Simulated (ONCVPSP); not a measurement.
# Pseudopotential generation for Cu: ONCV, PBE

Do these settings give a usable potential? It is generated, then checked for transferability, scattering, ghosts and hardness.

The numbers are computed with ONCVPSP 4.0.1.1 (patched build) (PBE, scalar-relativistic, spin-unpolarised reference atom).

## 1. The design

Typed settings, in words:

- element: copper (Cu, Z = 29)
- type: optimised norm-conserving Vanderbilt (ONCV)
- frozen core: [Ar]
- valence charge: 11
- reference configuration: 3d10 4s1
- partial waves: 4s: rc 2.35 bohr, ncon 3, nbas 8, qcut 2.7 1/bohr, 2 projectors, debl 1.3 Ha; p scattering state at 0.12 Ha: rc 1.95 bohr, ncon 3, nbas 7, qcut 4.5 1/bohr, 2 projectors, debl 2.8 Ha; 3d: rc 1.40 bohr, ncon 3, nbas 8, qcut 10.3 1/bohr, local
- local potential: the d channel
- core correction: polynomial model core, fcfact 0.7

The outer shells as boxes (Hund's rule for the drawing; the calculation is spin-unpolarised):

```
[Ar] core
3d [↑↓][↑↓][↑↓][↑↓][↑↓]
4s [↑ ]
```

The nodes and maxima of the atom's own shells, from an earlier all-electron run, set the scale for the radii.

All-electron outer shells of the reference configuration (PBE, scalar-relativistic, ld1.x):

```
shell  level (eV)  outermost node (bohr)  outermost maximum (bohr)
   3p      -72.14                   0.26                      0.62
   3d       -5.04                      –                      0.60
   4s       -4.61                   0.89                      2.27
   4p       -0.70                   0.97                      3.65
```

## 2. Generation

Contents of Cu.dat:

```
# ATOM AND REFERENCE CONFIGURATION
# atsym  z   nc   nv     iexc    psfile
  Cu 29.00    5    2        4      upf
#
#   n    l    f
    1    0    2.00
    2    0    2.00
    2    1    6.00
    3    0    2.00
    3    1    6.00
    3    2   10.00
    4    0    1.00
#
# PSEUDOPOTENTIAL AND OPTIMIZATION
# lmax
    2
#
#   l,   rc,      ep,       ncon, nbas, qcut
    0    2.35    0.00    3    8    2.70
    1    1.95    0.12    3    7    4.50
    2    1.40    0.00    3    8   10.30
#
# LOCAL POTENTIAL
# lloc, lpopt,  rc(5),   dvloc0
    2    5    1.40    0.00
#
# VANDERBILT-KLEINMAN-BYLANDER PROJECTORs
# l, nproj, debl
    0    2    1.30
    1    2    2.80
    2    0    3.00
#
# MODEL CORE CHARGE
# icmod, fcfact, rcfact
    1    0.70    0.00
#
# LOG DERIVATIVE ANALYSIS
# epsh1, epsh2, depsh
   -2.00    5.00    0.02
#
# OUTPUT GRID
# rlmax, drl
    6.00    0.01
#
# TEST CONFIGURATIONS
# ncnf
    4
# nvcnf
#   n    l    f
    2
    3    2   10.00
    4    0    0.00
#
    2
    3    2    9.00
    4    0    0.00
#
    2
    3    2    8.00
    4    0    0.00
#
    3
    3    2   10.00
    4    0    0.00
    4    1    1.00
#
```

Run with:

```sh
oncvpsp.x < Cu.dat > Cu.out
```

What the program wrote to Cu.out (without the consistency checks and plot data):

```text
ONCVPSP  (Optimized Norm-Conservinng Vanderbilt PSeudopotential)
scalar-relativistic version 4.0.1.1, modified

#   n    l    f        energy (Ha)
    1    0    2.00    -3.2527452E+02
    2    0    2.00    -3.9045224E+01
    2    1    6.00    -3.3698282E+01
    3    0    2.00    -4.2152924E+00
    3    1    6.00    -2.6512387E+00
    3    2   10.00    -1.8516466E-01
    4    0    1.00    -1.6941097E-01

Reference configufation results
  iterations    31
  all-electron total energy (Ha)   -1.65484922D+03

Begin loop to  construct optimized pseudo wave functions
and semi-local pseudopoentials for all angular momenta

   Wellstate for l =  0  n =  6
     eigenvalue =   1.1306
     asymptotic potential =   1.6306
     half-point radius =  5.5899

Calculating optimized projector #   1

 for l=   0

    Fraction of norm inside rc  0.366533
    Optimizing pswf for qcut=   2.70 a_B^-1,  ecut=   3.64 Ha
    Residual kinetic energy error=  8.25D-04 Ha

    Energy error per electron        Cutoff
         Ha          eV             Ha
         0.01000     0.27211        1.56
         0.00100     0.02721        3.65
         0.00010     0.00272       28.47
         0.00001     0.00027       48.52

Calculating optimized projector #   2

 for l=   0

    Fraction of norm inside rc  0.128543
    Optimizing pswf for qcut=   2.70 a_B^-1,  ecut=   3.64 Ha
    Residual kinetic energy error=  6.91D-03 Ha

    Energy error per electron        Cutoff
         Ha          eV             Ha
         0.01000     0.27211        3.45
         0.00100     0.02721        7.02
         0.00010     0.00272       24.43
         0.00001     0.00027       41.88

   Wellstate for l =  1  n =  4
     eigenvalue =   0.1200
     asymptotic potential =   0.6200
     half-point radius =  4.2588

   Wellstate for l =  1  n =  6
     eigenvalue =   2.9200
     asymptotic potential =   3.4200
     half-point radius =  3.7125

Calculating optimized projector #   1

 for l=   1

    Fraction of norm inside rc  0.170414
    Optimizing pswf for qcut=   4.51 a_B^-1,  ecut=  10.17 Ha
    Residual kinetic energy error=  5.53D-06 Ha

    Energy error per electron        Cutoff
         Ha          eV             Ha
         0.01000     0.27211        1.38
         0.00100     0.02721        4.63
         0.00010     0.00272        6.92
         0.00001     0.00027        9.40

Calculating optimized projector #   2

 for l=   1

    Fraction of norm inside rc  0.139708
    Optimizing pswf for qcut=   4.51 a_B^-1,  ecut=  10.17 Ha
    Residual kinetic energy error=  1.63D-03 Ha

    Energy error per electron        Cutoff
         Ha          eV             Ha
         0.01000     0.27211        7.19
         0.00100     0.02721       21.56
         0.00010     0.00272       63.09

Calculating optimized projector #   1

 for l=   2

    Fraction of norm inside rc  0.784724
    Optimizing pswf for qcut=  10.31 a_B^-1,  ecut=  53.12 Ha
    Residual kinetic energy error=  3.03D-05 Ha

    Energy error per electron        Cutoff
         Ha          eV             Ha
         0.01000     0.27211       38.15
         0.00100     0.02721       44.66
         0.00010     0.00272       49.84
         0.00001     0.00027      161.66

Construct Vanderbilt / Kleinmman-Bylander projectors

B matrix Hermiticity error, ll=   0
   1   2   -4.2965E-05

  Orthonormal projector coefficients  1.1174E+01  1.2308E+00

B matrix Hermiticity error, ll=   1
   1   2   -1.1575E-04

  Orthonormal projector coefficients  9.0099E+00  5.0044E-01

Model core correction analysis
  based on d2Exc/dn_idn_j

d2excae - all-electron derivatives

   -2.438731D-02   -4.912225D-03
   -5.310501D-03   -9.695181D-03

d2excps - pseudofunction derivatives with no core correction

   -3.776615D-02   -5.856568D-03
   -6.296126D-03   -9.813629D-03

rms 2nd derivative error    6.724409E-03

Polynomial model core charge

d2excps - pseudofunction derivatives with core correction

   -2.499323D-02   -5.060229D-03
   -5.458363D-03   -9.056235D-03

rms 2nd derivative error    4.525370E-04

Pseudoatom total energy  -47.839278

Diagnostic tests using Vanderbilt-Kleinman-Bylander pseudopotentials
  1 or more projectors used as specified by nproj input data

   l    rcore       rmatch      e in        delta e   norm test  slope test

   0   2.3592822   2.4309151  -0.1694110   0.0000453   1.0000987   1.0019827
   0   2.3592822   2.4309151   1.1305890  -0.0000026   1.0001271   1.0001271

   1   1.9599387   2.0194467   0.1200000  -0.0000574   0.9999915   0.9999915
   1   1.9599387   2.0194467   2.9200000  -0.0000191   1.0001868   1.0001868

   2   1.4020244   1.4445929  -0.1851647  -0.0000246   0.9999730   0.9999459

 Testing for bound ghosts
   n   l    E NL Schr. Eq   E Basis Diag.   E Cutoff

       0                       -3.553499     46.85  WARNING - GHOST(-)
   1   0       -0.169366       -0.164660     46.85

   2   1       -0.025624        0.045485     57.17

 Testing for highly-localized positive-energy ghosts
       l    <radius>/rc     E Basis Diag.   E Cutoff

       1        0.286390        2.426924     57.17  WARNING - GHOST(+)

Test configuration 0

   n   l     f        eae           eps        diff
   1   0  2.0000 -325.27451999
   2   0  2.0000  -39.04522397
   2   1  6.0000  -33.69828223
   3   0  2.0000   -4.21529237
   3   1  6.0000   -2.65123870
   3   2 10.0000   -0.18516466   -0.18518924   -2.46D-05
   4   0  1.0000   -0.16941097   -0.16936566    4.53D-05

    Total energies and differences
      AE_ref= -1.65484922D+03  AE_tst= -1.65484922D+03  dif=  0.00D+00
      PS_ref= -4.78392777D+01  PS_tst= -4.78392777D+01  dif=  5.68D-14
      PSP excitation error= -5.68D-14

Test configuration 1

   n   l     f        eae           eps        diff
   1   0  2.0000 -325.59186900
   2   0  2.0000  -39.35290449
   2   1  6.0000  -34.00678728
   3   0  2.0000   -4.53200588
   3   1  6.0000   -2.96913099
   3   2 10.0000   -0.50194273   -0.50259287   -6.50D-04

    Total energies and differences
      AE_ref= -1.65484922D+03  AE_tst= -1.65454971D+03  dif=  3.00D-01
      PS_ref= -4.78392777D+01  PS_tst= -4.75396205D+01  dif=  3.00D-01
      PSP excitation error= -1.44D-04

Test configuration 2

   n   l     f        eae           eps        diff
   1   0  2.0000 -326.21755518
   2   0  2.0000  -39.99094519
   2   1  6.0000  -34.64342349
   3   0  2.0000   -5.15541721
   3   1  6.0000   -3.58743895
   3   2  9.0000   -1.08881248   -1.10377707   -1.50D-02

    Total energies and differences
      AE_ref= -1.65484922D+03  AE_tst= -1.65376575D+03  dif=  1.08D+00
      PS_ref= -4.78392777D+01  PS_tst= -4.67488963D+01  dif=  1.09D+00
      PSP excitation error= -6.91D-03

Test configuration 3

psatom: WARNING lschvkbb convergence error n,l,iter=   3   2   3
ea(ii),et,emin,emax -1.851892E-01 -2.037082E-01 -2.037082E-01 -2.037082E-01
run_config: WARNING for fully non-local PS atom, stg. 1
 WARNING no output for configuration 4

Test configuration 4

   n   l     f        eae           eps        diff
   1   0  2.0000 -325.35257577
   2   0  2.0000  -39.11764987
   2   1  6.0000  -33.77112875
   3   0  2.0000   -4.29346797
   3   1  6.0000   -2.73003682
   3   2 10.0000   -0.26287165   -0.26414952   -1.28D-03
   4   1  1.0000   -0.06302347   -0.06300650    1.70D-05

    Total energies and differences
      AE_ref= -1.65484922D+03  AE_tst= -1.65469714D+03  dif=  1.52D-01
      PS_ref= -4.78392777D+01  PS_tst= -4.76871776D+01  dif=  1.52D-01
      PSP excitation error= -1.75D-05
```

It took 3.2 s on 1 thread of Neoverse-V1, shared host.

Partial waves on a coarse radial grid (AE all-electron, PS pseudo):

| r (bohr) | 4s AE | 4s PS |
| --- | --- | --- |
| 0.118 | 0.1215 | 0.0259 |
| 0.235 | 0.0794 | 0.0529 |
| 0.353 | -0.1222 | 0.0820 |
| 0.470 | -0.2382 | 0.1130 |
| 0.588 | -0.2422 | 0.1461 |
| 0.705 | -0.1714 | 0.1807 |
| 0.822 | -0.0652 | 0.2173 |
| 0.940 | 0.0519 | 0.2565 |
| 1.058 | 0.1645 | 0.2981 |
| 1.175 | 0.2647 | 0.3409 |
| 1.292 | 0.3510 | 0.3837 |
| 1.410 | 0.4236 | 0.4253 |
| 1.528 | 0.4823 | 0.4643 |
| 1.645 | 0.5282 | 0.5002 |
| 1.763 | 0.5634 | 0.5339 |
| 1.880 | 0.5888 | 0.5645 |
| 1.998 | 0.6061 | 0.5907 |
| 2.115 | 0.6162 | 0.6096 |
| 2.232 | 0.6205 | 0.6192 |
| 2.350 | 0.6197 | 0.6197 |
| 2.468 | 0.6148 | 0.6147 |
| 2.585 | 0.6064 | 0.6064 |
| 2.702 | 0.5953 | 0.5952 |
| 2.820 | 0.5817 | 0.5817 |
| 2.938 | 0.5664 | 0.5663 |
| 3.055 | 0.5498 | 0.5497 |

Densities times 4π (e/bohr³); a dash where the program caps the true core:

| r (bohr) | pseudo valence | true core | model core |
| --- | --- | --- | --- |
| 0.118 | 0.331 | – | 69.09 |
| 0.353 | 12.05 | 96.41 | 60.68 |
| 0.588 | 26.87 | 37.78 | 36.69 |
| 0.822 | 17.5 | 13.98 | 13.97 |
| 1.058 | 6.34 | 3.975 | 3.975 |
| 1.292 | 2.505 | 1.07 | 1.07 |
| 1.528 | 1.254 | 0.2828 | 0.2828 |
| 1.763 | 0.6884 | 0.076 | 0.076 |
| 1.998 | 0.4085 | 0.0208 | 0.0208 |
| 2.232 | 0.2569 | 0.005831 | 0.005831 |
| 2.468 | 0.1656 | 0.001645 | 0.001645 |
| 2.702 | 0.11 | 0.0004757 | 0.0004757 |
| 2.938 | 0.07429 | 0.0001379 | 0.0001379 |

## 3. Transferability, from the output's test configurations

1 test gave no usable energy difference (3d8 4s0).

Energies count from the reference configuration 3d10 4s1; the error is all-electron less pseudo.

```tsv
valence configuration	charge	ΔE all-electron (eV)	error AE − PS (meV)
3d10 4s0	+1	8.150	-3.9
3d9 4s0	+2	29.483	-188
3d10 4s0 4p1	0	4.138	-0.5
```

## 4. Scattering by logarithmic derivatives

Taken from the files of the generation run. The phase is arctan(r·R′/R) of the radial function R, unwrapped, with energies in Ha. A pole is an energy at which the radial function vanishes at the test radius. The pseudo phase is shifted by a multiple of π to meet the all-electron one at the reference energy. Levels narrower than the energy grid can be missing from the poles. The last column is the largest difference on the grid between −0.5 and +0.5 Ha.

```tsv
channel	radius (bohr)	reference (Ha)	poles AE	poles PS	window around the reference with phases within 0.05 rad (Ha)	largest difference near zero (rad)
s	2.39	-0.17	0.92	0.92, 4.29	below 2.4	0.000
p	1.98	0.12	2.75	2.40, 2.75	below 2.4	0.005
d	1.42	-0.19	0.42	0.53	-0.5 to 0.6	0.030
```

Phases (rad) along the scan:

| E (Ha) | d AE | d PS | p AE | p PS |
| --- | --- | --- | --- | --- |
| -1.98 | 1.030 | 1.090 | 1.258 | 1.230 |
| -1.62 | 0.921 | 0.997 | 1.201 | 1.183 |
| -1.26 | 0.726 | 0.826 | 1.128 | 1.114 |
| -0.90 | 0.307 | 0.435 | 1.018 | 1.008 |
| -0.54 | -0.498 | -0.442 | 0.828 | 0.822 |
| -0.18 | -1.145 | -1.145 | 0.459 | 0.457 |
| 0.18 | -1.449 | -1.432 | -0.195 | -0.195 |
| 0.54 | -1.617 | -1.573 | -0.802 | -0.805 |
| 0.90 | -1.738 | -1.662 | -1.126 | -1.130 |
| 1.26 | -1.844 | -1.728 | -1.296 | -1.301 |
| 1.62 | -1.958 | -1.785 | -1.398 | -1.403 |
| 1.98 | -2.100 | -1.839 | -1.468 | -1.473 |
| 2.34 | -2.301 | -1.895 | -1.521 | -1.532 |
| 2.70 | -2.606 | -1.957 | -1.565 | -4.706 |
| 3.06 | -3.048 | -2.032 | -1.605 | -4.747 |
| 3.42 | -3.527 | -2.126 | -1.645 | -4.786 |
| 3.78 | -3.887 | -2.251 | -1.689 | -4.829 |
| 4.14 | -4.117 | -2.425 | -1.742 | -4.880 |
| 4.50 | -4.264 | -2.671 | -1.817 | -4.953 |
| 4.86 | -4.364 | -2.998 | -1.939 | -5.076 |

## 5. Convergence and ghost test

Read off the output, the cutoffs (Ha) at which the residual kinetic energy of the hardest occupied pseudo-wave falls to 1 and 0.1 mHa per electron: 45 Ha and 50 Ha.

The program's own ghost test: GHOST(-) flagged for s at -96.7 eV; GHOST(+) flagged for p at 66.0 eV.

Cutoff (Ha) at which the first wave of each channel reaches a given error (Ha per electron):

| error | s | p | d |
| --- | --- | --- | --- |
| 1.0e-02 | 1.6 | 1.4 | 38.2 |
| 3.2e-03 | 2.6 | 2.4 | 41.7 |
| 1.0e-03 | 3.7 | 4.6 | 44.7 |
| 3.2e-04 | 7.5 | 5.9 | 47.3 |
| 1.0e-04 | 28.5 | 6.9 | 49.8 |
| 3.2e-05 | 35.1 | 7.9 | 54.3 |
| 1.0e-05 | 48.5 | 9.4 | 161.7 |

## 6. Results

```
                                                quantity                                    value
  cutoffs for 1 and 0.1 mHa per electron, occupied waves                          45 Ha and 50 Ha
                                            bound ghosts                           s at -96.70 eV
                                          GHOST(+) flags                               p at 66 eV
                            largest test error (AE − PS)  -188 meV, for 3d9 4s0 (1 test unsolved)
largest phase difference near zero energy, channels read                                0.030 rad
 rms error of d²Exc/dn², without and with the model core                        6.72 and 0.45 mHa
```

**Reading.** A bound ghost (s) makes it unfit for use: electrons can fall into a state that the atom doesn't have. By total energies transferability is poor: the largest error is 188 meV on 29.5 eV, for 3d9 4s0. Of the tests 1 gave no usable energy difference, which is a warning in itself. It counts as hard, with 45 Ha needed at the looser tolerance. At the looser tolerance the 3d wave is the slowest; 4s needs 4 Ha. Of the channels read, d scatters worst near zero energy, by up to 0.03 rad. The program also flags highly localised states, GHOST(+) (p). These are tests on the free atom; a crystal test is still owed.
